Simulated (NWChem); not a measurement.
|  | SMILES | formula | geometry optimised at |
|---|---|---|---|
| A | F[Si](F)(F)Br | SiBrF3 | PBE0/def2-SVP |
| B | [F][Zr]([F])([F])[Br] | ZrBrF3 | PBE0/def2-SVP |
| C | BrC(F)(F)F | CBrF3 | PBE0/def2-SVP |
| D | [F][Ti]([Br])([F])[F] | TiBrF3 | PBE0/def2-SVP |

### Question
Rank by static isotropic polarisability, lowest first, as NWChem gives it at PBE/def2-SVPD; def2 core potentials past Kr.

### Answer
C (40.1 bohr³), A (45.3 bohr³), D (58.4 bohr³), B (62.0 bohr³)
